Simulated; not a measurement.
# CH4FGaOSi: two torsions

The runs use an electronic-structure code; RHF/def2-SVP.

## Step 1: Where the work starts

9 atoms, charge 0, spin multiplicity 1.

Atoms are counted from 1 here; the program's logs count them from 0.

Bond lengths: F1–Si5 1.672 Å, Ga2–O3 1.863 Å, O3–C4 1.409 Å, C4–Si5 1.896 Å, C4–H6 1.118 Å, C4–H7 1.119 Å, Si5–H8 1.503 Å, Si5–H9 1.502 Å. Angles: Ga2–O3–C4 134.9°, O3–C4–Si5 107.5°, O3–C4–H6 111.2°, O3–C4–H7 112.4°, Si5–C4–H6 110.7°, Si5–C4–H7 109.7°, H6–C4–H7 105.4°, F1–Si5–C4 102.6°, F1–Si5–H8 106.9°, F1–Si5–H9 106.0°, C4–Si5–H8 116.3°, C4–Si5–H9 112.7°, H8–Si5–H9 111.2°.

Geometry (Å):

```mol
CH4FGaOSi
  3D, bonds by distance, orders not assigned

  9  8  0  0  0  0  0  0  0  0999 V2000
   -0.9954   -1.5590   -0.0883 F   0  0
    1.4227   -2.0050   -1.1794 Ga  0  0
    1.4794   -0.2058   -0.6982 O   0  0
    0.5150    0.7682   -0.3728 C   0  0
   -0.8212   -0.0801    0.6714 Si  0  0
    0.9738    1.6194    0.1880 H   0  0
    0.0500    1.2270   -1.2817 H   0  0
   -2.1757    0.5720    0.6759 H   0  0
   -0.3601   -0.3831    2.0680 H   0  0
  1  5  8  0
  2  3  8  0
  3  4  8  0
  4  5  8  0
  4  6  8  0
  4  7  8  0
  5  8  8  0
  5  9  8  0
M  END
```

This geometry comes from a loose relaxation at PBE in a small basis, which is not shown.

## Step 3: Plan of the scan

First coordinate, dihedral O3–C4–Si5–F1: 9 values from −180 to 140 °, periodic. Second coordinate, dihedral Ga2–O3–C4–Si5: 9 values from −180 to 140 °, periodic.

Energies count from the relaxed molecule at the same level. Points are written as (first, second).

(The set-up runs are not shown.)

## Step 4: Grid point (−20°, −20°)

Input file input.yaml:

```yaml
crystal:
  periodic: [false, false, false]
  atoms:
    - { symbol: F, position_ang: [-1.336684, -1.518481, 0.051309] }
    - { symbol: Ga, position_ang: [2.079945, -1.845067, -1.355612] }
    - { symbol: O, position_ang: [1.324326, -0.285976, -0.887334] }
    - { symbol: C, position_ang: [0.52011, 0.642309, -0.234365] }
    - { symbol: Si, position_ang: [-0.986143, -0.054957, 0.652669] }
    - { symbol: H, position_ang: [1.067035, 1.268494, 0.481973] }
    - { symbol: H, position_ang: [0.198785, 1.339058, -1.019252] }
    - { symbol: H, position_ang: [-2.177628, 0.754136, 0.321226] }
    - { symbol: H, position_ang: [-0.82111, -0.127687, 2.119509] }
basis:
  gaussian: { orbitals: def2-SVP }
hamiltonian:
  xc: hf
output:
  forces: true
relax:
  f_tol: 0.02
  max_steps: 50
  escape_saddle: false
  constraints: [{ sites: [2, 3, 4, 0] }, { sites: [1, 2, 3, 4] }]
scf:
  lower_state_search: "off"
```

The run is started by

```sh
$ dft run input.yaml --threads 1 --pin off --max-ram 2560MiB --backend cpu --events-out ev --progress --plain --runs-dir out
```

Q: Estimate wall time and peak memory on 1 thread of Arm Neoverse N1, shared host.

About 26 s, with a peak of 0.25 GiB.
